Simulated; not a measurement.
# Ga: one candidate structure

Where does Ga go from the start given, samarium (9R) type (R-3m, No. 166)?

Program: an electronic-structure code. Level of theory: DFT r2SCAN, scalar-relativistic, plane waves, PAW. These are calculated values, not measurements.

## Step 1: The system as given

The structure is trigonal, space group R-3m (No. 166). Conventional cell: a = 3.173 Å, b = 3.173 Å, c = 23.001 Å, α = 90.00°, β = 90.00°, γ = 120.00°. Around Ga (site symmetry -3m) lie 12 Ga at 3.14 to 3.17 Å. Ga (site symmetry 3m) is surrounded by 12 Ga at 3.14 to 3.17 Å.

Coordinates:

```cif
data_structure
_symmetry_space_group_name_H-M 'R-3m:H'
_symmetry_Int_Tables_number 166
_cell_length_a 3.1728
_cell_length_b 3.1728
_cell_length_c 23.0009
_cell_angle_alpha 90.000
_cell_angle_beta 90.000
_cell_angle_gamma 120.000
_cell_volume 200.52
loop_
_atom_site_label
_atom_site_type_symbol
_atom_site_symmetry_multiplicity
_atom_site_Wyckoff_symbol
_atom_site_fract_x
_atom_site_fract_y
_atom_site_fract_z
_atom_site_occupancy
Ga1 Ga 3 a 0.00000 0.00000 0.00000 1
Ga2 Ga 6 c 0.33333 0.66667 0.88889 1
```

## Step 2: Quick check of gap, pressure and forces

Contents of input.yaml:

```yaml
crystal:
  lattice:
    - [1.5863967571, 0.9159065947, 7.6669559847]
    - [-1.5863967571, 0.9159065947, 7.6669559847]
    - [0.0, -1.8318131896, 7.6669559847]
  atoms:
    - { symbol: Ga, position: [0.0, 0.0, 0.0] }
    - { symbol: Ga, position: [0.22222, 0.22222, 0.22222] }
    - { symbol: Ga, position: [0.77778, 0.77778, 0.77778] }
basis:
  ecutwfc: 500
kpoints:
  mp_grid: { grid: [6, 6, 6] }
hamiltonian:
  xc: r2scan
scf:
  occupations: { method: gaussian, width: 0.1 }
  lower_state_search: "off"
output:
  forces: true
  stress: true
  eigenvalues: true
```

Standard output, cut to the lines that bear on the results:

```text
[...]
SCF converged after 8 iterations
Free energy (F): -11370.078112 eV
[...]
E sigma→0 (E₀):  -11370.076399 eV
Entropy (-TS):   -0.003427 eV (-1.142 meV/atom)
Fermi energy:    7.486110 eV
[...]
--- Forces (eV/Å), atoms counted from 1 ---
  atom   1  Ga     0.00000000     0.00000000    -0.00000000
  atom   2  Ga     0.00000000     0.00000000    -0.05462830
  atom   3  Ga    -0.00000000    -0.00000000     0.05462830
[...]
--- Stress (GPa, compression-positive) ---
       -7.565496      -0.000000       0.000000
       -0.000000      -7.565496       0.000000
       -0.000000       0.000000      -8.274986
  P = ⅓ Tr σ = -7.8020 GPa (-78.020 kbar)
--- Band table (eV; the first three rows and the last of 32) ---
  k-point 0: bands = ["-7.8207", "-7.8131", "-7.7876", "-7.7876", "-7.7867", "-7.7719", "-7.7719", "-7.7690", "-7.7690", "-7.7285", "-7.7285", "-7.6628", "-7.6628", "-7.6589", "-7.6589", "-2.8549", "-0.1199", "-0.1181", "8.3023", "8.3070", "16.7011", "16.7011", "16.8011", "16.8011"]
[...]
```

Run time: 7.5 s. Hardware: 1 thread of an Arm CPU, shared host; peak memory 0.48 GiB.

The probe gives pressure -7.8 GPa, largest force 0.05 eV/Å, gap on this mesh none (metal). With stress or forces this large, a rough relaxation on a coarse mesh goes ahead of the careful one.

## Step 3: A loose first relaxation

Changes to input.yaml since step 2:

```diff
@@ -22 +22,6 @@
   eigenvalues: true
+relax:
+  adjacent_minimum: "off"
+  f_tol: 0.04
+  max_steps: 70
+  cell: { stress_tol: 0.4 }
```

Standard output:

```text
Warning: RAYON_NUM_THREADS=1 ignored (pool sized by the plan → 1); use --threads N
basis.fft_grid_basis auto: the FFT boxes are laid along the combinations [[1, 0, -1], [0, 1, -1], [0, 0, 1]] of the cell's own vectors, 3.173, 3.173 and 7.883 Å long. The dense box has 24×24×60 points. Along the cell's own vectors, as sized, it would have 60×60×60, 6.25 times as many. Of the 12 symmetry operations that the crystal satisfies within crystal.symmetry.tolerance (time reversal apart; of a slab, those that keep its plane) the dense box along the cell's own vectors carries 12, and the one as laid loses 8 of those. basis.fft_grid_basis: typed keeps the cell's own vectors: state it where this run's energies or levels are differenced outside the engine with another run's, or held beside a run that keeps those vectors.
Engine: dft, aarch64-unknown-linux-gnu
Pseudopotentials: kind: paw
Pseudopotential: Ga, paw, valence charge 13, recommended cutoff 500 eV (meta_gga), Ga.paw
Functional definition: r2SCAN
  parameter k0 = 0.174
  parameter k1 = 0.065
  parameter a1 = 4.9479
  exchange = r2scan_x(k0 = k0, k1 = k1, a1 = a1)
  correlation = r2scan_c
Crystal: 3 atoms, lattice volume = 66.840 Å³
Basis set: ecut = 500 eV, 1719 PW (Γ), FFT grids on a1−a3, a2−a3, a3, exchange–correlation on 96×96×240 points (64 copies of the dense FFT grid, shifted against one another)
Bands: 24, of which v1, the nominal top of the filled ones, is band 20 counted from 1 (19 counted from 0)
Symmetry: 12 space group operations
Space group: R-3m (ITA 166), of the structure as read, at distance tolerance 4.1e-5 Å
k-points: 32 of 216
Non-local potential: Ga, projectors of the file, l = 0: 2, l = 1: 2, l = 2: 3, l = 3: 1
PAW form: soft (Blöchl's): semilocal exchange-correlation on the pseudo side does not see the compensation charge
PAW frozen core: Ga, regenerated for the run's functional (the file was generated under x = pbe(κ = 0.804, μ = 0.2195149727645171), c = pbe(β = 0.06672455060314922))
PAW one-centre angular grid: Ga, 590 points (default); XC on 160 Gauss nodes
Initial density: superposition of atomic densities (neutral atoms: chi_scale 0, normalization atom), corrected by the library's trained network
Initial wavefunctions: pseudopotential atomic-orbital guess
Functional: x = r2scan, c = r2scan; τ floored in thin density (d = 2e-4 eV/Å³)
SCF iter   1: F=-11370.053077 eV  HF=-11370.077103 eV  |F-HF|=2.40e-2  |Δ(HF+E_count)|=         —  Δρ=1.11e-2  dr2=2.82e-2  dr2_τ=3.32e-4  ethr=1.77e-3  ⟨swp⟩=5.3  Hψ=3016  notcnv=0
preconditioner: auto → Resta (q_TF=auto, 2.494 Å⁻¹)  ε∞=4.0  [insulator: Δε(μ)=0.118 eV  Ē_g=16.353 eV  σ=0.100 eV  W_gap=0.55  n_scr=18 (ndim 8)  ℏωp=28.4 eV  f_vac=0.000  D(μ)=0.68/eV (n_scr^D=2)  ε∞_Penn≈4.0]
SCF iter   2: F=-11370.077142 eV  HF=-11370.076999 eV  |F-HF|=1.43e-4  |Δ(HF+E_count)|=   1.03e-4  Δρ=3.12e-3  dr2=2.43e-3  dr2_τ=7.57e-5  ethr=7.23e-5  ⟨swp⟩=2.0  Hψ=1903  notcnv=0  defer=17
SCF iter   3: F=-11370.077948 eV  HF=-11370.077486 eV  |F-HF|=4.63e-4  |Δ(HF+E_count)|=   4.86e-4  Δρ=2.42e-3  dr2=1.42e-3  dr2_τ=1.37e-5  ethr=6.22e-6  ⟨swp⟩=2.0  Hψ=1359  notcnv=0  defer=17
SCF iter   4: F=-11370.078083 eV  HF=-11370.077985 eV  |F-HF|=9.85e-5  |Δ(HF+E_count)|=   4.99e-4  Δρ=8.16e-4  dr2=1.94e-4  dr2_τ=1.47e-6  ethr=3.65e-6  ⟨swp⟩=2.0  Hψ=1022  notcnv=0  defer=17
SCF iter   5: F=-11370.078107 eV  HF=-11370.078107 eV  |F-HF|=1.29e-7  |Δ(HF+E_count)|=   1.22e-4  Δρ=1.96e-4  dr2=1.35e-5  dr2_τ=1.05e-7  ethr=4.97e-7  ⟨swp⟩=2.0  Hψ=1022  notcnv=0  defer=17
SCF iter   6: F=-11370.078112 eV  HF=-11370.078111 eV  |F-HF|=5.55e-7  |Δ(HF+E_count)|=   4.13e-6  Δρ=3.31e-5  dr2=7.36e-7  dr2_τ=3.14e-9  ethr=3.46e-8  ⟨swp⟩=2.0  Hψ=1374  notcnv=0  defer=17
SCF iter   7: F=-11370.078112 eV  HF=-11370.078112 eV  |F-HF|=7.36e-9  |Δ(HF+E_count)|=   8.96e-7  Δρ=9.27e-6  dr2=1.20e-7  dr2_τ=8.07e-10  ethr=2.56e-10  ⟨swp⟩=6.9  Hψ=3504  notcnv=0
SCF iter   8: F=-11370.078112 eV  HF=-11370.078112 eV  |F-HF|=3.39e-9  |Δ(HF+E_count)|=   8.77e-8  Δρ=4.02e-6  dr2=1.75e-8  dr2_τ=1.17e-10  ethr=2.56e-10  ⟨swp⟩=4.0  Hψ=2682  notcnv=0
SCF 1 converged in 8 iterations: F = -11370.078112 eV  dr2 = 1.75e-8
relax step   1: F+E_penalty+E_count = -11370.07811218 eV  Δ(F+E_penalty+E_count) = +0.000e0 eV  max|allowed force component| = 5.463e-2 eV/Å  Δτ_max = 0.0000 Å  P = -7.802 GPa  Ω = 66.840 Å³  (8 SCF iters, dr2 threshold 1.00e-7 eV, accepted)
Crystal: 3 atoms, lattice volume = 58.102 Å³
Basis set: ecut = 500 eV, 1497 PW (Γ), FFT grids on a1−a3, a2−a3, a3, exchange–correlation on 96×96×240 points (64 copies of the dense FFT grid, shifted against one another)
Initial density: handed on by an earlier stage of this run
Initial wavefunctions: those handed on with the density
iter 1 solved again at ethr=6.04e-6 eV; its pass at ethr=3.10e-3 eV (dr2=2.36e-3 eV) is discarded
SCF iter   1: F=-11370.415681 eV  HF=-11370.209552 eV  |F-HF|=2.06e-1  |Δ(HF+E_count)|=         —  Δρ=1.96e-3  dr2=2.42e-3  dr2_τ=5.52e-2  ethr=6.04e-6  ⟨swp⟩=2.0  Hψ=4671  notcnv=0
preconditioner: auto → Kerker (q_TF=auto, 2.553 Å⁻¹)  [metal: Δε(μ)=0.039 eV  Ē_g=16.662 eV  σ=0.100 eV  W_gap=0.21  n_scr=16 (ndim 8)  ℏωp=30.4 eV  f_vac=0.000  D(μ)=0.71/eV (n_scr^D=2)]
SCF iter   2: F=-11370.424467 eV  HF=-11370.424248 eV  |F-HF|=2.19e-4  |Δ(HF+E_count)|=   2.15e-1  Δρ=2.72e-3  dr2=3.28e-3  dr2_τ=1.22e-5  ethr=6.04e-6  ⟨swp⟩=2.9  Hψ=1722  notcnv=0
SCF iter   3: F=-11370.425044 eV  HF=-11370.424585 eV  |F-HF|=4.59e-4  |Δ(HF+E_count)|=   3.37e-4  Δρ=1.92e-3  dr2=1.39e-3  dr2_τ=9.90e-6  ethr=6.04e-6  ⟨swp⟩=2.0  Hψ=1529  notcnv=0
SCF iter   4: F=-11370.425084 eV  HF=-11370.425251 eV  |F-HF|=1.67e-4  |Δ(HF+E_count)|=   6.66e-4  Δρ=6.87e-4  dr2=3.13e-4  dr2_τ=1.45e-6  ethr=3.57e-6  ⟨swp⟩=3.0  Hψ=1515  notcnv=0
SCF iter   5: F=-11370.425287 eV  HF=-11370.425271 eV  |F-HF|=1.62e-5  |Δ(HF+E_count)|=   1.97e-5  Δρ=2.22e-4  dr2=2.30e-5  dr2_τ=1.86e-7  ethr=8.02e-7  ⟨swp⟩=2.0  Hψ=1515  notcnv=0
SCF iter   6: F=-11370.425296 eV  HF=-11370.425294 eV  |F-HF|=1.13e-6  |Δ(HF+E_count)|=   2.35e-5  Δρ=1.07e-4  dr2=3.85e-6  dr2_τ=3.38e-8  ethr=5.90e-8  ⟨swp⟩=2.0  Hψ=1378  notcnv=0
SCF iter   7: F=-11370.425296 eV  HF=-11370.425296 eV  |F-HF|=2.24e-7  |Δ(HF+E_count)|=   1.85e-6  Δρ=6.35e-5  dr2=1.35e-6  dr2_τ=1.07e-8  ethr=9.88e-9  ⟨swp⟩=2.0  Hψ=1377  notcnv=0
SCF iter   8: F=-11370.425297 eV  HF=-11370.425297 eV  |F-HF|=1.59e-7  |Δ(HF+E_count)|=   4.99e-7  Δρ=3.35e-5  dr2=4.21e-7  dr2_τ=2.35e-9  ethr=3.47e-9  ⟨swp⟩=2.2  Hψ=1345  notcnv=0
SCF iter   9: F=-11370.425297 eV  HF=-11370.425297 eV  |F-HF|=8.14e-8  |Δ(HF+E_count)|=   1.91e-7  Δρ=1.78e-5  dr2=1.29e-7  dr2_τ=6.22e-10  ethr=7.69e-10  ⟨swp⟩=4.2  Hψ=2733  notcnv=0
SCF 2 converged in 9 iterations: F = -11370.425297 eV  dr2 = 1.29e-7
relax step   2: F+E_penalty+E_count = -11370.42529699 eV  Δ(F+E_penalty+E_count) = -3.472e-1 eV  max|allowed force component| = 4.675e-3 eV/Å  Δτ_max = 0.0105 Å  P = -4.178 GPa  Ω = 58.102 Å³  energy of the carried Pulay correction = +3.198e-3 eV  (9 SCF iters, dr2 threshold 3.00e-7 eV, accepted)
Crystal: 3 atoms, lattice volume = 50.463 Å³
Basis set: ecut = 500 eV, 1267 PW (Γ), FFT grids on a1−a3, a2−a3, a3, exchange–correlation on 96×96×240 points (64 copies of the dense FFT grid, shifted against one another)
iter 1 solved again at ethr=9.88e-6 eV; its pass at ethr=3.10e-3 eV (dr2=3.85e-3 eV) is discarded
SCF iter   1: F=-11370.454098 eV  HF=-11370.264153 eV  |F-HF|=1.90e-1  |Δ(HF+E_count)|=         —  Δρ=2.69e-3  dr2=3.83e-3  dr2_τ=6.18e-2  ethr=9.88e-6  ⟨swp⟩=2.0  Hψ=5090  notcnv=0
preconditioner: auto → none  [insulator: Δε(μ)=0.116 eV  Ē_g=17.267 eV  σ=0.100 eV  W_gap=0.52  n_scr=16 (ndim 8)  ℏωp=32.6 eV  f_vac=0.000  D(μ)=0.48/eV (n_scr^D=2)  ε∞_Penn≈4.6]
SCF iter   2: F=-11370.462637 eV  HF=-11370.463785 eV  |F-HF|=1.15e-3  |Δ(HF+E_count)|=   2.00e-1  Δρ=2.93e-3  dr2=4.15e-3  dr2_τ=1.86e-5  ethr=9.83e-6  ⟨swp⟩=2.4  Hψ=1679  notcnv=0
SCF iter   3: F=-11370.459303 eV  HF=-11370.465260 eV  |F-HF|=5.96e-3  |Δ(HF+E_count)|=   1.48e-3  Δρ=2.03e-3  dr2=7.08e-3  dr2_τ=1.78e-5  ethr=9.83e-6  ⟨swp⟩=2.8  Hψ=1566  notcnv=0
SCF iter   4: F=-11370.463755 eV  HF=-11370.464572 eV  |F-HF|=8.17e-4  |Δ(HF+E_count)|=   6.89e-4  Δρ=8.91e-4  dr2=9.39e-4  dr2_τ=8.87e-6  ethr=9.83e-6  ⟨swp⟩=2.7  Hψ=1471  notcnv=0
SCF iter   5: F=-11370.464419 eV  HF=-11370.464424 eV  |F-HF|=5.52e-6  |Δ(HF+E_count)|=   1.48e-4  Δρ=3.87e-4  dr2=6.01e-5  dr2_τ=2.95e-7  ethr=2.41e-6  ⟨swp⟩=2.6  Hψ=1468  notcnv=0
SCF iter   6: F=-11370.464450 eV  HF=-11370.464442 eV  |F-HF|=7.37e-6  |Δ(HF+E_count)|=   1.84e-5  Δρ=2.05e-4  dr2=1.02e-5  dr2_τ=6.67e-8  ethr=1.54e-7  ⟨swp⟩=2.7  Hψ=1233  notcnv=0
SCF iter   7: F=-11370.464455 eV  HF=-11370.464455 eV  |F-HF|=1.52e-7  |Δ(HF+E_count)|=   1.27e-5  Δρ=1.72e-5  dr2=1.21e-7  dr2_τ=1.94e-9  ethr=7.69e-10  ⟨swp⟩=4.8  Hψ=4279  notcnv=0
SCF 3 converged in 7 iterations: F = -11370.464455 eV  dr2 = 1.21e-7
relax step   3: F+E_penalty+E_count = -11370.46445496 eV  Δ(F+E_penalty+E_count) = -3.916e-2 eV  max|allowed force component| = 2.078e-2 eV/Å  Δτ_max = 0.0157 Å  P = +3.875 GPa  Ω = 50.463 Å³  energy of the carried Pulay correction = +6.386e-3 eV  (7 SCF iters, dr2 threshold 3.00e-7 eV, accepted)
[... 12 lines left out ...]
relax step   4: F+E_penalty+E_count = -11370.49570442 eV  Δ(F+E_penalty+E_count) = -3.125e-2 eV  max|allowed force component| = 2.522e-2 eV/Å  Δτ_max = 0.0051 Å  P = -0.186 GPa  Ω = 53.490 Å³  energy of the carried Pulay correction = +5.074e-3 eV  (7 SCF iters, dr2 threshold 3.00e-7 eV, accepted)
[... 12 lines left out ...]
relax step   5: F+E_penalty+E_count = -11370.49328500 eV  Δ(F+E_penalty+E_count) = +2.419e-3 eV  max|allowed force component| = 2.513e-2 eV/Å  Δτ_max = 0.0000 Å  P = -0.246 GPa  Ω = 53.490 Å³  stress off target by 4.18e-1 GPa  SCF on the basis re-selected at this cell (its energy is not comparable with the rows above)  (6 SCF iters)
[... 12 lines left out ...]
relax step   6: F+E_penalty+E_count = -11370.49369293 eV  Δ(F+E_penalty+E_count) = -4.079e-4 eV  max|allowed force component| = 7.102e-3 eV/Å  Δτ_max = 0.0062 Å  P = -0.041 GPa  Ω = 53.308 Å³  energy of the carried Pulay correction = +7.538e-5 eV  (6 SCF iters, dr2 threshold 3.00e-7 eV, accepted)
iter 1 solved again at ethr=4.88e-8 eV; its pass at ethr=3.10e-3 eV (dr2=1.90e-5 eV) is discarded
SCF iter   1: F=-11370.493632 eV  HF=-11370.493632 eV  |F-HF|=3.93e-8  |Δ(HF+E_count)|=         —  Δρ=9.74e-6  dr2=8.04e-8  dr2_τ=5.40e-9  ethr=4.88e-8  ⟨swp⟩=2.9  Hψ=5118  notcnv=0
preconditioner: auto → none  [insulator: Δε(μ)=0.123 eV  Ē_g=17.070 eV  σ=0.100 eV  W_gap=0.54  n_scr=16 (ndim 8)  ℏωp=31.8 eV  f_vac=0.000  D(μ)=0.46/eV (n_scr^D=2)  ε∞_Penn≈4.5]
SCF iter   2: F=-11370.493627 eV  HF=-11370.493627 eV  |F-HF|=7.62e-8  |Δ(HF+E_count)|=   5.11e-6  Δρ=6.72e-6  dr2=9.01e-8  dr2_τ=5.27e-10  ethr=2.06e-10  ⟨swp⟩=2.0  Hψ=1388  notcnv=0
SCF iter   3: F=-11370.493627 eV  HF=-11370.493627 eV  |F-HF|=3.32e-8  |Δ(HF+E_count)|=   6.38e-9  Δρ=4.10e-6  dr2=3.88e-8  dr2_τ=1.37e-10  ethr=2.06e-10  ⟨swp⟩=1.8  Hψ=823  notcnv=0
SCF iter   4: F=-11370.493627 eV  HF=-11370.493627 eV  |F-HF|=3.08e-9  |Δ(HF+E_count)|=   4.41e-9  Δρ=2.01e-6  dr2=4.92e-9  dr2_τ=3.03e-11  ethr=9.95e-11  ⟨swp⟩=1.6  Hψ=807  notcnv=0
SCF iter   5: F=-11370.493627 eV  HF=-11370.493627 eV  |F-HF|=2.35e-10  |Δ(HF+E_count)|=  4.00e-11  Δρ=7.33e-7  dr2=4.33e-10  dr2_τ=4.16e-12  ethr=4.92e-12  ⟨swp⟩=3.0  Hψ=2863  notcnv=0
SCF 7 converged in 5 iterations: F = -11370.493627 eV  dr2 = 4.33e-10
relax step   7: F+E_penalty+E_count = -11370.49362699 eV  Δ(F+E_penalty+E_count) = +6.594e-5 eV  max|allowed force component| = 7.064e-3 eV/Å  Δτ_max = 0.0000 Å  P = -0.042 GPa  Ω = 53.308 Å³  stress off target by 1.59e-1 GPa  SCF on the basis re-selected at this cell (its energy is not comparable with the rows above)  (5 SCF iters)
basis re-selected at this cell: Δ(F+E_penalty+E_count) = +6.594e-5 eV, ΔP = -0.001 GPa vs the last step (what re-selecting the basis moved, of the pressure what is left beyond the Pulay correction that the steps carried, after the strain that the cell walked since its last selection, with what the two solves' SCF thresholds leave and, on support functions, any second-order correction that the steps lacked; it is no measure of the basis error at this ecutwfc). This SCF's stress stands 1.59e-1 GPa from its target on what of the cell is left free (relax.cell.stress_tol is 4.00e-1 GPa) and its largest allowed force component is 7.06e-3 eV/Å (relax.f_tol is 4.00e-2 eV/Å): within both
SCF converged after 5 iterations
Free energy (F): -11370.493627 eV
Harris-Foulkes:  -11370.493627 eV  (|F-HF|=2.35e-10)
Internal energy: -11370.491343 eV  (E = F + TS)
E sigma→0 (E₀):  -11370.492485 eV
Entropy (-TS):   -0.002284 eV (-0.761 meV/atom)
Fermi energy:    10.455488 eV
--- Per-component energies (eV) ---
  E_band       = -98.488331
  E_kinetic    = 343.365259
  E_local      = -5224.300131  (includes V_loc(G=0)·N_el)
  E_nonlocal   = 1273.288964
  E_hartree    = 2468.530388
  E_xc         = -187.818252
  E_vxc        = -180.412229  (∫ρ·V_xc dr)
  E_paw        = -6001.739987  (= ΣΔE_a)
  E_vpaw       = -1257.676238  (= ΣTr[D̂ρ^β])
  E_aug_tail   = -0.000106  (compensation charges beyond the density's cutoff)
  E_vtau       = 10.185112  (kinetic-family band-sum trace: ∫τ·v_τ [+ j·A + Jᵃ·Aᵃ] dr)
  E_ewald      = -4039.858269
  E_core_change = -1.959210  (= ΣΔE_core)
  E_smearing   = -0.002284  (= −TS)
  E_closure    = 0.000000  (closes the sum)
  Σ components = -11370.493627   (vs F -11370.493627, Δ=0.00e0)
--- Forces (eV/Å), atoms counted from 1 ---
  atom   1  Ga     0.00000000     0.00000000    -0.00000000
  atom   2  Ga     0.00000000    -0.00000000     0.00706351
  atom   3  Ga    -0.00000000     0.00000000    -0.00706351
  max |Σ_I F_I| component: 8.67e-19 eV/Å
--- Stress (GPa, compression-positive) ---
       -0.142765      -0.000000       0.000000
       -0.000000      -0.142765      -0.000000
        0.000000      -0.000000       0.159091
  P = ⅓ Tr σ = -0.0421 GPa (-0.421 kbar)
--- Band table (eV; the first three rows and the last of 32) ---
  k-point 0: bands = ["-5.1381", "-5.1148", "-5.0617", "-5.0617", "-5.0401", "-5.0220", "-5.0220", "-5.0206", "-5.0206", "-4.9472", "-4.9472", "-4.8275", "-4.8275", "-4.8224", "-4.8224", "-1.6853", "1.6010", "1.6441", "11.4925", "11.5282", "21.4655", "21.4655", "21.6078", "21.6078"]
  k-point 1: bands = ["-5.1305", "-5.1110", "-5.0703", "-5.0456", "-5.0233", "-5.0193", "-5.0037", "-4.9830", "-4.9647", "-4.9543", "-4.9426", "-4.8770", "-4.8562", "-4.8241", "-4.8191", "-0.9803", "1.9628", "2.7038", "11.4596", "12.8639", "15.8686", "17.2175", "19.0258", "19.6763"]
  k-point 2: bands = ["-5.1934", "-5.1621", "-5.1252", "-5.0826", "-5.0647", "-5.0443", "-5.0057", "-4.9023", "-4.8901", "-4.8669", "-4.8626", "-4.8536", "-4.8218", "-4.8088", "-4.8011", "1.1634", "3.7176", "5.1796", "9.7318", "11.3774", "12.8535", "14.2294", "15.7101", "17.0591"]
  k-point 31: bands = ["-5.1676", "-5.0669", "-5.0542", "-5.0542", "-5.0532", "-5.0425", "-5.0425", "-5.0133", "-5.0133", "-4.9043", "-4.9043", "-4.8975", "-4.8975", "-4.7894", "-4.7894", "-0.8939", "-0.8446", "5.5565", "6.0145", "18.5610", "18.5983", "20.9525", "20.9525", "22.5691"]
--- Relaxed structure (5 steps of the walk, 5 accepted, 2 SCFs on fresh bases) ---
  F+E_penalty+E_count = -11370.49362699 eV   max|allowed force component| = 7.064e-3 eV/Å   (the final SCF, on the basis selected at the relaxed cell)
  cell:  # Å, volume = 53.3078 Å³
    - [1.4750256295198954, 0.8516064442341583, 7.072963023195977]
    - [-1.4750256295198954, 0.8516064442341583, 7.072963023195977]
    - [-1.9080771916052698e-32, -1.7032128885605684, 7.07296302318487]
  atoms:
    - { symbol: Ga, position: [5.027994246410036e-20, 5.027994246410097e-20, 5.027994245905909e-20] }
    - { symbol: Ga, position: [0.2224885933120181, 0.2224885933120181, 0.2224885933120181] }
    - { symbol: Ga, position: [0.7775114066879819, 0.7775114066879819, 0.777511406687982] }
```

Wall time 48 s (1 thread of an Arm CPU, shared host); peak memory 0.51 GiB.

The steps of the relaxation:

| step | E - E(step 1) (eV/cell) | largest force component (eV/Å) | pressure (GPa) | volume (Å³) |
| --- | --- | --- | --- | --- |
| 1 | 0.0000 | 0.0546 | -7.80 | 66.84 |
| 2 | -0.3472 | 0.0047 | -4.18 | 58.10 |
| 3 | -0.3863 | 0.0208 | 3.88 | 50.46 |
| 4 | -0.4176 | 0.0252 | -0.19 | 53.49 |
| 5 | -0.4152 | 0.0251 | -0.25 | 53.49 |
| 6 | -0.4156 | 0.0071 | -0.04 | 53.31 |
| 7 | -0.4155 | 0.0071 | -0.04 | 53.31 |

Step 1 is the start. Steps 5, 7 each repeat the geometry before them on a plane-wave basis chosen anew, so the energy can jump there without any move.

Lengths and angles in the start's conventional setting:

|  | before | after | change |
| --- | --- | --- | --- |
| a (Å) | 3.173 | 2.950 | -7.0 % |
| b (Å) | 3.173 | 2.950 | -7.0 % |
| c (Å) | 23.001 | 21.219 | -7.7 % |
| volume (Å³/atom) | 22.28 | 17.77 | -20.2 % |
| shortest distance (Å) | 3.144 | 2.904 | -7.6 % |
| space group (0.01 Å) | R-3m | R-3m | same |

Forces and stress were held to the start's 12 operations: a distortion of lower symmetry was not tested.

(Continued in part 2 of 2.)
